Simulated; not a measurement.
# CH6BFGe: harmonic frequencies at the relaxed geometry, by script

At which frequencies does CH6BFGe vibrate? A script is to give harmonic frequencies at the relaxed geometry; the system is CH6BFGe.

Program: an electronic-structure code through its Python package. Level of theory: CAM-B3LYP/def2-SVP. These are calculated values, not measurements.

### 1 The structure

Bond lengths: C1–B2 1.525 Å, B2–Ge3 1.987 Å, Ge3–F4 1.800 Å, C1–H5 1.121 Å, C1–H6 1.113 Å, C1–H7 1.123 Å, B2–H8 1.142 Å, Ge3–H9 1.607 Å, Ge3–H10 1.554 Å. Angles (14 of 15 angles, heavy atoms first): C1–B2–Ge3 118.9°, B2–Ge3–F4 112.5°, C1–B2–H8 122.3°, Ge3–B2–H8 118.8°, B2–C1–H5 112.6°, B2–C1–H6 114.6°, B2–C1–H7 111.2°, B2–Ge3–H9 110.4°, B2–Ge3–H10 111.2°, F4–Ge3–H9 108.3°, F4–Ge3–H10 107.4°, H5–C1–H6 106.3°, H5–C1–H7 104.9°, H6–C1–H7 106.6°.

Input file ch6bfge.xyz:

```xyz
10

C    -1.20470    0.68490   -0.60950
B    -0.56630   -0.51760    0.07720
Ge    1.36090   -0.43880    0.55500
F     2.32980   -1.70770   -0.27540
H    -1.17550    1.60910    0.02390
H    -0.74390    0.95950   -1.58480
H    -2.29550    0.50620   -0.80940
H    -1.15150   -1.47060    0.30630
H     1.55250   -0.61310    2.14140
H     1.97730    0.93690    0.17830
```

### 2 The code

ch6bfge_freq.py reads:

```python
# -*- coding: utf-8 -*-
'''Harmonic frequencies of CH6BFGe at its relaxed geometry.'''

import itertools
import warnings

import dft as az
from ase.data import atomic_numbers, covalent_radii
import numpy as np

SETTINGS = {
    'basis_set': 'def2-SVP',
    'xc': 'cam_b3lyp',
}

warnings.simplefilter('ignore', az.DeckWarning)

ch6bfge = az.Crystal.molecule_from_extxyz('ch6bfge.xyz')

base = (
    ch6bfge.calculation()
    .basis(gaussian=SETTINGS['basis_set'])
    .functional(SETTINGS['xc'])
)
symbols = [site.symbol for site in ch6bfge.cartesian_sites]
start = np.array([site.position_ang for site in ch6bfge.cartesian_sites], dtype=float)
data = base.relax(force_tolerance=0.003).run(threads=1).report
end = np.array(data['positions_ang'])

# pairs closer than 1.2 times the sum of covalent radii, before or after
radius = [covalent_radii[atomic_numbers[s]] for s in symbols]
span = lambda where, i, j: np.linalg.norm(where[i] - where[j])
bonded = [(i, j) for i, j in itertools.combinations(range(len(symbols)), 2) if min(span(start, i, j), span(end, i, j)) < 1.2 * (radius[i] + radius[j])]
print('pair        before    after (A)')
for i, j in bonded:
    print(f'{symbols[i]}{i}-{symbols[j]}{j}'.ljust(10), f'{span(start, i, j):8.4f} {span(end, i, j):8.4f}')

# frequencies need a stationary point, so they are taken at the relaxed geometry
minimum = az.Crystal.molecule()
for symbol, place in zip(symbols, end):
    minimum = minimum.atom(symbol, place.tolist())
vibrating = minimum.calculation()
vibrating = vibrating.basis(gaussian=SETTINGS['basis_set'])
vibrating = vibrating.functional(SETTINGS['xc'])
vibrating = vibrating.phonons(temperatures=(298.15, 498.15, 100))
vib = vibrating.run(threads=1).report['vibrations']
sums = vib['harmonic_sums']
modes = [m['omega_inv_cm'] for m in sums['modes_at_gamma'] if m['rigid_motion'] == 'no']
print('frequencies (1/cm):', ' '.join(f'{w:.0f}' for w in modes))
print('imaginary modes:', sum(w < 0 for w in modes), ' zero-point energy:', round(sums['zero_point_energy_ev'], 4), 'eV')
print('T (K)   F_vib (eV)   S_vib (meV/K)   C_vib (meV/K)')
for row in zip(sums['temperatures_k'], sums['vibrational_free_energy_ev'], vib['entropy_ev_per_k'], vib['heat_capacity_ev_per_k']):
    print(f'{row[0]:6.1f} {row[1]:11.4f} {1000 * row[2]:13.4f} {1000 * row[3]:15.4f}')

# all hydrogen replaced by deuterium
heavier = vibrating.phonons(masses={'H': 2.014102}).run(threads=1).report['vibrations']['harmonic_sums']
print('deuterated (1/cm):', ' '.join(f'{m["omega_inv_cm"]:.0f}' for m in heavier['modes_at_gamma'] if m['rigid_motion'] == 'no'))
print('zero-point energy falls by', round(sums['zero_point_energy_ev'] - heavier['zero_point_energy_ev'], 4), 'eV')
```

### 3 Launch

Run with:

```bash
$ python ch6bfge_freq.py
```

Output:

```text
pair        before    after (A)
C0-B1        1.5248   1.5543
C0-H4        1.1208   1.0989
C0-H5        1.1131   1.1102
C0-H6        1.1233   1.1016
B1-Ge2       1.9871   2.0603
B1-H7        1.1416   1.2069
Ge2-F3       1.7996   1.7504
Ge2-H8       1.6074   1.5414
Ge2-H9       1.5538   1.5411
frequencies (1/cm): 45 93 116 266 345 527 594 688 708 785 838 844 874 1041 1135 1311 1413 1453 2148 2149 2629 3014 3101 3153
imaginary modes: 0  zero-point energy: 1.8145 eV
T (K)   F_vib (eV)   S_vib (meV/K)   C_vib (meV/K)
 298.1      1.7035        0.7444          0.7114
 398.1      1.6173        0.9789          0.9131
 498.1      1.5081        1.2017          1.0757
deuterated (1/cm): 39 68 108 246 255 432 482 503 570 621 623 708 722 848 935 1003 1036 1183 1526 1532 1945 2176 2282 2339
zero-point energy falls by 0.4395 eV
```

It took 10 min on 1 thread of Arm Neoverse V1, shared host; peak memory 0.35 GiB.

### 4 The runs side by side

From the records of these 3 runs:

| run | kind of run | energy from run 2 (eV) | SCF cycles in all | CPU time (s) |
| --- | --- | --- | --- | --- |
| 1 | relaxation | 0.0000 | 180 | 140 |
| 2 | phonons | 0.0000 | 367 | 240 |
| 3 | phonons | 0.0000 | 367 | 240 |

### 5 Path of the relaxation of run 1

Relaxation path:

```
step  E - E(step 1) (eV)  largest force component (eV/Å)
   1              0.0000                          1.8949
   2             -0.2319                          0.9608
   3             -0.2918                          0.3468
   4             -0.3017                          0.1598
   5             -0.3056                          0.0923
   6             -0.3113                          0.0636
   7             -0.3142                          0.3059
   8             -0.3211                          0.1210
   9             -0.3359                          0.1299
  10             -0.3413                          0.3315
  11             -0.3378                          0.3786
  12             -0.3523                          0.1304
  13             -0.3585                          0.0726
  14             -0.3605                          0.0859
  15             -0.3612                          0.0622
  16             -0.3616                          0.0615
  17             -0.3618                          0.0433
  18             -0.3619                          0.0281
  19             -0.3620                          0.0152
  20             -0.3620                          0.0109
  21             -0.3620                          0.0088
  22             -0.3620                          0.0071
  23             -0.3620                          0.0023
```

Step 1 is the start. Step 11 was tried and not accepted.

Before: Bond lengths: C1–B2 1.525 Å, B2–Ge3 1.987 Å, Ge3–F4 1.800 Å, C1–H5 1.121 Å, C1–H6 1.113 Å, C1–H7 1.123 Å, B2–H8 1.142 Å, Ge3–H9 1.607 Å, Ge3–H10 1.554 Å. Angles (14 of 15 angles, heavy atoms first): C1–B2–Ge3 118.9°, B2–Ge3–F4 112.5°, C1–B2–H8 122.3°, Ge3–B2–H8 118.8°, B2–C1–H5 112.6°, B2–C1–H6 114.6°, B2–C1–H7 111.2°, B2–Ge3–H9 110.4°, B2–Ge3–H10 111.2°, F4–Ge3–H9 108.3°, F4–Ge3–H10 107.4°, H5–C1–H6 106.3°, H5–C1–H7 104.9°, H6–C1–H7 106.6°.

After: Bond lengths: C1–B2 1.554 Å, B2–Ge3 2.060 Å, Ge3–F4 1.750 Å, C1–H5 1.099 Å, C1–H6 1.110 Å, C1–H7 1.102 Å, B2–H8 1.207 Å, Ge3–H9 1.541 Å, Ge3–H10 1.541 Å. Angles (14 of 15 angles, heavy atoms first): C1–B2–Ge3 122.4°, B2–Ge3–F4 109.9°, C1–B2–H8 119.2°, Ge3–B2–H8 118.4°, B2–C1–H5 117.2°, B2–C1–H6 104.2°, B2–C1–H7 112.5°, B2–Ge3–H9 113.0°, B2–Ge3–H10 114.0°, F4–Ge3–H9 105.1°, F4–Ge3–H10 105.1°, H5–C1–H6 107.3°, H5–C1–H7 109.9°, H6–C1–H7 104.7°.

### 6 Harmonic frequencies

Frequencies (cm⁻¹; negative: imaginary): 45, 93, 116, 266, 345, 527, 594, 688, 708, 785, 838, 844, 874, 1041, 1135, 1311, 1413, 1453, 2148, 2149, 2629, 3014, 3101, 3153.

### 7 Outcome

```
         quantity      value
    runs compared          3
highest frequency  3153 cm⁻¹
  imaginary modes          0
zero-point energy   1.815 eV
```

What this shows: Run 1: After 21 moves the largest shift is 1.062 Å, of atom 8 (H). So large a move can change the bonding: the results belong to the relaxed structure. All frequencies are real, so the geometry is a minimum. The values are harmonic; measured fundamentals also hold anharmonic shifts, mostly downward for stretches. The frequencies are harmonic and unscaled, in a modest basis.
